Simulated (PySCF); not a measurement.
# [Y(OCH3)2]+: a change of charge

How does [Y(OCH3)2]+ respond at fixed geometry? The runs cover a change of charge. The structure is generated, not taken from experiment.

Program: PySCF 2.14.0. Level of theory: PBE0, Y def2-SVP with ECP28, O def2-SVP, C def2-SVP, H def2-SVP; scalar-relativistic core potentials, no spin–orbit coupling. These are calculated values, not measurements.

1 further run of the same task is left out (for a known fault of the program).

### 1 Where the work starts

11 atoms, charge 1, spin multiplicity 1.

Bond lengths: Y1–O2 1.941 Å, Y1–O7 1.941 Å, O2–C3 1.404 Å, C3–H4 1.101 Å, C3–H5 1.101 Å, C3–H6 1.101 Å, O7–C8 1.404 Å, C8–H9 1.101 Å, C8–H10 1.101 Å, C8–H11 1.101 Å. Angles: O2–Y1–O7 113.7°, Y1–O2–C3 168.5°, O2–C3–H4 110.1°, O2–C3–H5 110.3°, O2–C3–H6 110.6°, H4–C3–H5 108.6°, H4–C3–H6 108.7°, H5–C3–H6 108.5°, Y1–O7–C8 168.5°, O7–C8–H9 110.1°, O7–C8–H10 110.6°, O7–C8–H11 110.3°, H9–C8–H10 108.7°, H9–C8–H11 108.6°, H10–C8–H11 108.5°.

Coordinates:

```xyz
11
C2H6O2Y
Y     0.0000    0.0110   -0.6434
O     1.6257   -0.0024    0.4175
C     2.6243   -0.0143    1.4043
H     3.6005   -0.2499    0.9527
H     2.6924    0.9707    1.8922
H     2.3996   -0.7701    2.1733
O    -1.6257   -0.0024    0.4175
C    -2.6243   -0.0143    1.4043
H    -3.6005   -0.2499    0.9527
H    -2.3996   -0.7701    2.1733
H    -2.6924    0.9707    1.8922
```

Formal oxidation states: Y +3. An earlier session relaxed this geometry at PBE0, Y def2-SVP with ECP28, O def2-SVP, C def2-SVP, H def2-SVP (singlet, point group Cs).

Its energy there is -268.020384 Eh.

### 2 One electron removed, multiplicity 2

File run.py (the lines that set the calculation):

```python
mol = gto.M(atom='''
Y      0.00000     0.01104    -0.64338
O      1.62569    -0.00236     0.41747
C      2.62429    -0.01434     1.40431
H      3.60054    -0.24991     0.95268
H      2.69238     0.97069     1.89216
H      2.39962    -0.77007     2.17330
O     -1.62569    -0.00236     0.41747
C     -2.62429    -0.01434     1.40431
H     -3.60054    -0.24991     0.95268
H     -2.39962    -0.77007     2.17330
H     -2.69238     0.97069     1.89216''',
    basis={'Y': 'def2-SVP', 'O': 'def2-SVP', 'C': 'def2-SVP', 'H': 'def2-SVP'},
    ecp={'Y': 'def2-SVP'},
    charge=2, spin=1)
mf = dft.UKS(mol, xc='PBE0')
mf.grids.atom_grid = (50, 194)
mf = mf.density_fit()  # fitting sets: Y def2-universal-JKFIT, O def2-universal-JKFIT, C def2-universal-JKFIT, H def2-universal-JKFIT
mf.conv_tol = 1e-08; mf.max_cycle = 55
mf.kernel(dm0)  # dm0: the density of the relaxed state
```

The run is started by

```console
OMP_NUM_THREADS=2 python run.py
```

Output:

```text
init E= -268.027176378618
  HOMO = -0.440431786289  LUMO = -0.437002101434  gap/eV = 0.09333
cycle= 1 E= -267.467640186345  delta_E= 0.56  |g|= 0.271  |ddm|= 0.668
  HOMO = -0.691164997984  LUMO = -0.655385848886  gap/eV = 0.97360
cycle= 2 E= -267.403373759682  delta_E= 0.0643  |g|=  0.5  |ddm|= 0.556
  HOMO = -0.645757379134  LUMO = -0.600203175359  gap/eV = 1.23959
cycle= 3 E= -267.504298496596  delta_E= -0.101  |g|= 0.0452  |ddm|= 0.326
  HOMO = -0.635708783991  LUMO = -0.589309874565  gap/eV = 1.26258
cycle= 4 E= -267.505248793039  delta_E= -0.00095  |g|= 0.0168  |ddm|= 0.048
  HOMO = -0.634323444749  LUMO = -0.586804865248  gap/eV = 1.29305
cycle= 5 E= -267.50546031529  delta_E= -0.000212  |g|= 0.00741  |ddm|= 0.0233
  HOMO = -0.634217321741  LUMO = -0.586110629826  gap/eV = 1.30905
cycle= 6 E= -267.505506310525  delta_E= -4.6e-05  |g|= 0.00359  |ddm|= 0.0119
  HOMO = -0.634297636007  LUMO = -0.585830201547  gap/eV = 1.31887
cycle= 7 E= -267.505520110185  delta_E= -1.38e-05  |g|= 0.000704  |ddm|= 0.00742
  HOMO = -0.63435652456  LUMO = -0.585831914112  gap/eV = 1.32042
cycle= 8 E= -267.505520599737  delta_E= -4.9e-07  |g|= 0.000173  |ddm|= 0.00134
  HOMO = -0.634360237343  LUMO = -0.585829131619  gap/eV = 1.32060
cycle= 9 E= -267.505520655633  delta_E= -5.59e-08  |g|= 5.58e-05  |ddm|= 0.000487
  HOMO = -0.634356706396  LUMO = -0.585827788361  gap/eV = 1.32054
cycle= 10 E= -267.505520675611  delta_E= -2e-08  |g|= 3.8e-05  |ddm|= 0.000337
  HOMO = -0.634355757235  LUMO = -0.585827583187  gap/eV = 1.32052
cycle= 11 E= -267.505520688129  delta_E= -1.25e-08  |g|= 2.98e-05  |ddm|= 0.000271
  HOMO = -0.6343546234  LUMO = -0.585827315044  gap/eV = 1.32050
cycle= 12 E= -267.505520698144  delta_E= -1e-08  |g|= 6.8e-05  |ddm|= 0.000354
  HOMO = -0.634353137462  LUMO = -0.585826559877  gap/eV = 1.32048
cycle= 13 E= -267.505520707958  delta_E= -9.81e-09  |g|= 1.61e-05  |ddm|= 0.000329
  HOMO = -0.634354011926  LUMO = -0.5858274892  gap/eV = 1.32047
Extra cycle  E= -267.505520708447  delta_E= -4.89e-10  |g|= 4.47e-05  |ddm|= 9.85e-05
converged SCF energy = -267.505520708447  <S^2> = 0.76817221  2S+1 = 2.0180904
```

Run time: 5.3 s. Hardware: 2 threads of Arm Neoverse V2, shared host.

Result: E = -267.505521 Eh (+14.010 eV from the relaxed state), HOMO -17.26 eV, LUMO -15.94 eV (over both spins), ⟨S²⟩ = 0.768, Mulliken charge on Y1 +1.59 e. 

### 3 One electron added, multiplicity 2

run.py (the lines that set the calculation): that of step 2 with these lines changed.

```diff
@@ -14,3 +14,3 @@
     ecp={'Y': 'def2-SVP'},
-    charge=2, spin=1)
+    charge=0, spin=1)
 mf = dft.UKS(mol, xc='PBE0')
```

The run is started by

```console
OMP_NUM_THREADS=2 python run.py
```

Output:

```text
init E= -268.026586025195
  HOMO = -0.247958883219  LUMO = -0.245526142723  gap/eV = 0.06620
cycle= 1 E= -268.191874062017  delta_E= -0.165  |g|= 0.149  |ddm|= 1.22
  HOMO = -0.0998010517081  LUMO = -0.0229393520457  gap/eV = 2.09151
cycle= 2 E= -268.201998268971  delta_E= -0.0101  |g|= 0.141  |ddm|= 0.826
  HOMO = -0.132723446812  LUMO = -0.0522467001741  gap/eV = 2.18988
cycle= 3 E= -268.214576737002  delta_E= -0.0126  |g|= 0.0421  |ddm|= 0.294
  HOMO = -0.137408230908  LUMO = -0.0565893888062  gap/eV = 2.19919
cycle= 4 E= -268.215265690235  delta_E= -0.000689  |g|= 0.0163  |ddm|= 0.0457
  HOMO = -0.139670274691  LUMO = -0.0582528576463  gap/eV = 2.21548
cycle= 5 E= -268.215383438276  delta_E= -0.000118  |g|= 0.00547  |ddm|= 0.0215
  HOMO = -0.139919491999  LUMO = -0.0583398868562  gap/eV = 2.21989
cycle= 6 E= -268.215402794028  delta_E= -1.94e-05  |g|= 0.00123  |ddm|= 0.00775
  HOMO = -0.140003556914  LUMO = -0.0583492200101  gap/eV = 2.22193
cycle= 7 E= -268.215407669167  delta_E= -4.88e-06  |g|= 0.00046  |ddm|= 0.00774
  HOMO = -0.140008831713  LUMO = -0.0583623644723  gap/eV = 2.22171
cycle= 8 E= -268.215408295734  delta_E= -6.27e-07  |g|= 0.000187  |ddm|= 0.00274
  HOMO = -0.140016951882  LUMO = -0.0583801560005  gap/eV = 2.22145
cycle= 9 E= -268.215408405936  delta_E= -1.1e-07  |g|= 4.57e-05  |ddm|= 0.00125
  HOMO = -0.140018678099  LUMO = -0.0583866989053  gap/eV = 2.22132
cycle= 10 E= -268.215408416573  delta_E= -1.06e-08  |g|= 1.99e-05  |ddm|= 0.000383
  HOMO = -0.140020027773  LUMO = -0.05838955  gap/eV = 2.22128
cycle= 11 E= -268.215408418372  delta_E= -1.8e-09  |g|= 5.76e-06  |ddm|= 0.000188
  HOMO = -0.140020746294  LUMO = -0.0583903998335  gap/eV = 2.22127
Extra cycle  E= -268.215408418425  delta_E= -5.34e-11  |g|= 5.61e-06  |ddm|= 2.41e-05
converged SCF energy = -268.215408418425  <S^2> = 0.75083595  2S+1 = 2.0008358
```

Wall time 4.7 s (2 threads of Arm Neoverse V2, shared host).

It gives: E = -268.215408 Eh (-5.307 eV from the relaxed state), HOMO -3.81 eV, LUMO -1.59 eV (over both spins), ⟨S²⟩ = 0.751, Mulliken charge on Y1 +0.53 e. 

### 4 The states side by side

| state | energy from the relaxed state (eV) | ⟨S²⟩ | time |
| --- | --- | --- | --- |
| charge +1, singlet, vacuum (relaxed) | 0 | 0.00 |  |
| charge 0, doublet, vacuum | -5.31 | 0.75 | 4.7 s |
| charge +2, doublet, vacuum | 14.01 | 0.77 | 5.3 s |

An electron taken off or put on is at rest in vacuum. 

Adding an electron vertically releases 5.31 eV (doublet). These are double-zeta-type bases without diffuse functions. Spin–orbit coupling is left out.
